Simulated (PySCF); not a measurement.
**HF/STO-3G run of GaPH3Cl3 (SMILES [PH3+][Ga-]([Cl])([Cl])[Cl])**

Aim: the energy change on altering one bond length of GaPH3Cl3 at HF/STO-3G, from 2 runs. Input form: a Python script.

The calculation is run with PySCF 2.14.0.

2 further runs of the same task are left out: 2 set aside as unsound or not needed.

## Step 1: Starting point

The species is GaPH3Cl3 (8 atoms), meant as a singlet with charge 0. SMILES: `[PH3+][Ga-]([Cl])([Cl])[Cl]`. The coordinates come from a PBE0-D4/def2-TZVP relaxation.

Bond lengths: P1–Ga2 2.487 Å, Ga2–Cl3 2.153 Å, Ga2–Cl4 2.153 Å, Ga2–Cl5 2.153 Å, P1–H6 1.407 Å, P1–H7 1.407 Å, P1–H8 1.407 Å. Some angles: P1–Ga2–Cl3 100.2°, P1–Ga2–Cl4 100.2°, P1–Ga2–Cl5 100.2°, Cl3–Ga2–Cl4 117.0°, Cl3–Ga2–Cl5 116.9°, Cl4–Ga2–Cl5 116.9°, Ga2–P1–H6 117.3°, Ga2–P1–H7 117.1°, Ga2–P1–H8 117.1°, H6–P1–H7 100.8°.

## Step 2: A single-point energy at HF/STO-3G

File job.py:

```python
from pyscf import gto

mol = gto.Mole()
mol.atom = '''
P       -1.022900      -0.126700       0.469800
Ga       1.222800       0.133700      -0.565700
Cl       2.062900      -1.803600      -0.144000
Cl       0.659500       0.530100      -2.605600
Cl       1.978300       1.794200       0.577800
H       -1.882300       0.986400       0.432900
H       -1.065100      -0.446800       1.839000
H       -1.861100      -1.124400      -0.060100
'''
mol.verbose = 3
mol.basis = 'sto-3g'
mol.max_memory = 1860
mol.build()

calc0 = mol.RHF()
calc0.conv_tol = 1e-10
calc0.kernel()
if not calc0.converged:
    calc0 = calc0.newton().run(calc0.mo_coeff, calc0.mo_occ)

energy = calc0.e_tot
print(f'total energy: {energy:.8f} hartree')
```

Launch:

```console
$ OMP_NUM_THREADS=1 python job.py
```

The program printed:

```text
converged SCF energy = -3603.51648270634
total energy: -3603.51648271 hartree
```

Wall time 1.5 s (1 thread of Intel Xeon Platinum 8375C at 2.90GHz (Ice Lake), shared host); peak memory 0.12 GiB.

## Step 3: The distorted shape at the same level

File job.py:

```python
from pyscf import gto, scf

mol = gto.Mole()
mol.atom = '''
P       -0.765058      -0.460659       0.480871
Ga       1.480642      -0.200259      -0.554629
Cl       2.320742      -2.137559      -0.132929
Cl       0.917342       0.196141      -2.594529
Cl       2.236142       1.460241       0.588871
H       -1.882300       0.986400       0.432900
H       -0.807258      -0.780759       1.850071
H       -1.603258      -1.458359      -0.049029
'''
mol.verbose = 3
mol.basis = 'sto-3g'
mol.max_memory = 1860
mol.spin = 0
mol.build()

mf = scf.RHF(mol)
mf.conv_tol = 1e-10
mf.kernel()
if not mf.converged:
    mf = mf.newton().run(mf.mo_coeff, mf.mo_occ)

e_final = mf.e_tot
print('Final energy', e_final)
```

Launch:

```console
$ OMP_NUM_THREADS=1 python job.py
```

The program printed:

```text
converged SCF energy = -3603.44093594226
Final energy -3603.4409359422557
```

Wall time 1.3 s (1 thread of Intel Xeon Platinum 8375C at 2.90GHz (Ice Lake), shared host); peak memory 0.11 GiB.

## Step 4: Results

At HF/STO-3G:

```
                                                         quantity           value
                                        first shape: total energy  -3603.51648 Eh
                                       first shape: dipole moment          7.99 D
                                         first shape: HOMO energy        -8.66 eV
                                         first shape: LUMO energy         6.96 eV
                                       first shape: HOMO–LUMO gap        15.62 eV
                                    distorted shape: total energy  -3603.44094 Eh
                                   distorted shape: dipole moment          8.09 D
                                     distorted shape: HOMO energy        -8.63 eV
                                     distorted shape: LUMO energy         4.67 eV
                                   distorted shape: HOMO–LUMO gap        13.30 eV
energy change with the P1–H6 bond stretched from 1.407 to 1.829 Å        2.056 eV
```

What this shows: With the P1–H6 bond stretched from 1.407 to 1.829 Å the energy rises by 2.06 eV (198 kJ/mol). The first shape isn't relaxed at this level, so the change isn't measured from a minimum. The minimal basis adds a large error of its own. Mulliken charges (distorted shape) run from -0.39 on Cl5 to +0.75 on Ga2; they depend strongly on the basis.
